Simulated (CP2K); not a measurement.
# GFN1-xTB run of SiI2Cl2 (SMILES Cl[Si](Cl)(I)I)

What is the energy change on altering one bond length of SiI2Cl2 at GFN1-xTB? 

The calculation is run with CP2K 2026.2.

3 further runs of the same task are left out: 1 that didn't finish, 2 set aside as unsound or not needed.

## Step 1: The system as given

SiI2Cl2: 5 atoms, total charge 0, spin state singlet. As SMILES, `Cl[Si](Cl)(I)I`. The coordinates come from a GFN2-xTB relaxation.

Bond lengths: Cl1–Si2 2.006 Å, Si2–Cl3 2.006 Å, Si2–I4 2.459 Å, Si2–I5 2.459 Å. Angles: Cl1–Si2–Cl3 111.1°, Cl1–Si2–I4 109.9°, Cl1–Si2–I5 109.9°, Cl3–Si2–I4 109.9°, Cl3–Si2–I5 109.9°, I4–Si2–I5 106.1°.

## Step 2: Energy and forces at GFN1-xTB

Input file job.inp:

```
&force_eval
  method QS
  &dft
    &qs
      method XTB
      eps_default 1.0E-10
      &xtb
        gfn_type 1
        check_atomic_charges F
      &end xtb
    &end qs
    &poisson
      periodic NONE
      poisson_solver ANALYTIC
    &end poisson
    &scf
      scf_guess ATOMIC
      eps_scf 1.0E-06
      max_scf 100
      &diagonalization
        algorithm STANDARD
      &end diagonalization
      &mixing
        method DIRECT_P_MIXING
        alpha 0.4
      &end mixing
    &end scf
    &print
      &moments
        periodic F
        reference COM
        max_moment 1
      &end moments
      &mo ON
        energies T
        occupation_numbers T
        ndigits 6
        &each
          qs_scf 0
        &end each
        add_last NUMERIC
      &end mo
      &hirshfeld OFF
      &end hirshfeld
    &end print
  &end dft
  &subsys
    &cell
      abc 15.6 15.5 14.9
      periodic NONE
    &end cell
    &coord
      UNIT bohr
      Cl     0.1707179    -0.7918897     3.8598034
      Si     0.1627621    -0.1631023     0.1214149
      Cl     2.8347404    -2.2159306    -1.6156402
      I     -4.0125311    -1.1852173    -1.6447609
      I      0.8443107     4.3561400    -0.7208171
    &end coord
    &topology
      &center_coordinates
      &end center_coordinates
    &end topology
  &end subsys
  &print
    &forces ON
    &end forces
  &end print
&end force_eval
&global
  project_name job
  run_type ENERGY_FORCE
  print_level MEDIUM
&end global
```

Launch:

```console
$ OMP_NUM_THREADS=1 cp2k.psmp job.inp > job.out
```

The program printed:

```text
CP2K| version string:                                       CP2K version 2026.2
[...]
 GLOBAL| Method name                                                        CP2K
[...]
 GLOBAL| Run type                                                   ENERGY_FORCE
[...]
                             - Atoms:                                          5
[...]
                             - Spherical basis functions:                     45
[...]
 Number of electrons:                                                         32
[...]
     1 P_Mix/Diag. 0.40E+00    0.0     0.10706994       -18.5044700826 -1.85E+01
[...]
    11 DIIS/Diag.  0.19E-06    0.0     0.00000020       -18.5066386204 -1.35E-12
  *** SCF run converged in    11 steps ***
[...]
 TB_DIPOLE| Moment [Debye]         -0.44153011       0.44137706      -0.33003052
 TB_DIPOLE| Derivative [a.u.]       0.00000000       0.00000000       0.00000000
[...]
 ENERGY| Total FORCE_EVAL ( QS ) energy [hartree]            -18.506638620363432
 FORCES| Atomic forces [hartree/bohr]
 FORCES|   Atom     x               y               z               |f|
 FORCES|      1  2.19768122E-03 -3.85321012E-03  1.14399823E-02   1.22698910E-02
 FORCES|      2 -1.10742541E-02  1.10993948E-02 -8.26718161E-03   1.77251787E-02
 FORCES|      3  9.19120490E-03 -7.56486771E-03 -2.92465549E-03   1.22580211E-02
 FORCES|      4 -5.25146994E-03 -5.65288182E-03 -1.08299553E-03   7.79139838E-03
 FORCES|      5  4.93683788E-03  5.97156487E-03  8.34850325E-04   7.79287690E-03
 FORCES| Sum     1.44849410E-16 -1.30104261E-17  5.72458747E-17
 FORCES| Total atomic force                                       1.56293676E-16
[...]
```

It took 0.94 s on 1 thread of Intel Xeon 6975P-C (Granite Rapids), shared host; peak memory 0.19 GiB.

## Step 3: The distorted shape

Input file run.inp:

```
&GLOBAL
  PROJECT_NAME run
  RUN_TYPE ENERGY_FORCE
  PRINT_LEVEL MEDIUM
&END GLOBAL

&FORCE_EVAL
  METHOD Quickstep
  &DFT
    CHARGE 0
    MULTIPLICITY 1
    &QS
      METHOD XTB
      EPS_DEFAULT 1.0E-10
      &XTB
        GFN_TYPE 1
        CHECK_ATOMIC_CHARGES F
      &END XTB
    &END QS
    &POISSON
      PERIODIC NONE
      POISSON_SOLVER ANALYTIC
    &END POISSON
    &SCF
      SCF_GUESS ATOMIC
      EPS_SCF 1.0E-06
      MAX_SCF 40
      &OT ON
        MINIMIZER CG
        PRECONDITIONER FULL_SINGLE_INVERSE
      &END OT
      &OUTER_SCF
        EPS_SCF 1.0E-06
        MAX_SCF 10
      &END OUTER_SCF
    &END SCF
    &PRINT
      &MOMENTS
        PERIODIC F
        REFERENCE COM
        MAX_MOMENT 1
      &END MOMENTS
      &MO_CUBES
        NLUMO 3
        NHOMO -1
        WRITE_CUBE F
      &END MO_CUBES
      &HIRSHFELD OFF
      &END HIRSHFELD
    &END PRINT
  &END DFT
  &SUBSYS
    &CELL
      ABC [angstrom] 16.5 16.1 15.4
      PERIODIC NONE
    &END CELL
    &COORD
      UNIT bohr
      Cl    -1.4324767     0.4398130     4.9020422
      Si    -1.4404324     1.0686004     1.1636537
      Cl     2.8347404    -2.2159306    -1.6156402
      I     -5.6157256     0.0464854    -0.6025222
      I     -0.7588838     5.5878427     0.3214216
    &END COORD
    &TOPOLOGY
      &CENTER_COORDINATES
      &END CENTER_COORDINATES
    &END TOPOLOGY
  &END SUBSYS
  &PRINT
    &FORCES ON
    &END FORCES
  &END PRINT
&END FORCE_EVAL
```

Launch:

```console
$ OMP_NUM_THREADS=1 cp2k.psmp -i run.inp > run.out 2>&1
```

The program printed:

```text
CP2K| version string:                                       CP2K version 2026.2
[...]
 GLOBAL| Method name                                                        CP2K
[...]
 GLOBAL| Run type                                                   ENERGY_FORCE
[...]
                             - Atoms:                                          5
[...]
                             - Spherical basis functions:                     45
[...]
 Number of electrons:                                                         32
[...]
     1 OT CG       0.80E-01    0.0     0.04043993       -18.3636029549 -1.84E+01
[...]
    17 OT CG       0.63E-01    0.0     0.00000087       -18.3932445946 -9.19E-11
  *** SCF run converged in    17 steps ***
[...]
 TB_DIPOLE| Moment [Debye]         -6.29625590       4.92567633       3.55931481
 TB_DIPOLE| Derivative [a.u.]       0.00000000       0.00000000       0.00000000
[...]
 ENERGY| Total FORCE_EVAL ( QS ) energy [hartree]            -18.393244594670058
 FORCES| Atomic forces [hartree/bohr]
 FORCES|   Atom     x               y               z               |f|
 FORCES|      1  8.97024077E-03 -6.88796405E-03 -6.00099276E-03   1.28031708E-02
 FORCES|      2  5.13342928E-03 -2.89646538E-03 -9.52900089E-03   1.12046181E-02
 FORCES|      3 -3.20810769E-02  2.46235369E-02  2.10017125E-02   4.55695730E-02
 FORCES|      4  7.43027132E-03 -9.20349294E-03 -3.02290369E-03   1.22086511E-02
 FORCES|      5  1.05471355E-02 -5.63561449E-03 -2.44881515E-03   1.22065111E-02
 FORCES| Sum    -6.76542156E-17 -1.12757026E-16 -4.81385765E-17
 FORCES| Total atomic force                                       1.40030576E-16
[...]
```

Run time: 1.1 s. Hardware: 1 thread of Intel Xeon 6975P-C (Granite Rapids), shared host; peak memory 0.19 GiB.

## Step 4: What came out

At GFN1-xTB:

```
                                                           quantity          value
                                          first shape: total energy   -18.50664 Eh
             first shape: dipole moment (from atomic charges alone)         0.71 D
                                           first shape: HOMO energy      -11.02 eV
                                     first shape: dispersion energy  -10.73 kJ/mol
                              first shape: largest force on an atom     0.911 eV/Å
                                      distorted shape: total energy   -18.39324 Eh
         distorted shape: dipole moment (from atomic charges alone)         8.75 D
                                       distorted shape: HOMO energy      -11.29 eV
                                 distorted shape: dispersion energy  -10.66 kJ/mol
                          distorted shape: largest force on an atom     2.343 eV/Å
energy change with the Si2–Cl3 bond stretched from 2.006 to 3.210 Å       3.086 eV
```

One bond (distorted shape) is far stretched, which a spin-restricted single reference describes badly. With the Si2–Cl3 bond stretched from 2.006 to 3.210 Å the energy rises by 3.09 eV (298 kJ/mol). The first shape isn't relaxed at this level, so the change isn't measured from a minimum. A restricted reference can't describe the breaking bond well at this length. The largest force (first shape) is 0.91 eV/Å: the shape isn't a stationary point for this species at this level. The dipole (first shape) comes from point charges on the atoms alone, without atomic dipoles, so it is partial. The dipole (distorted shape) comes from point charges on the atoms alone, without atomic dipoles, so it is partial.
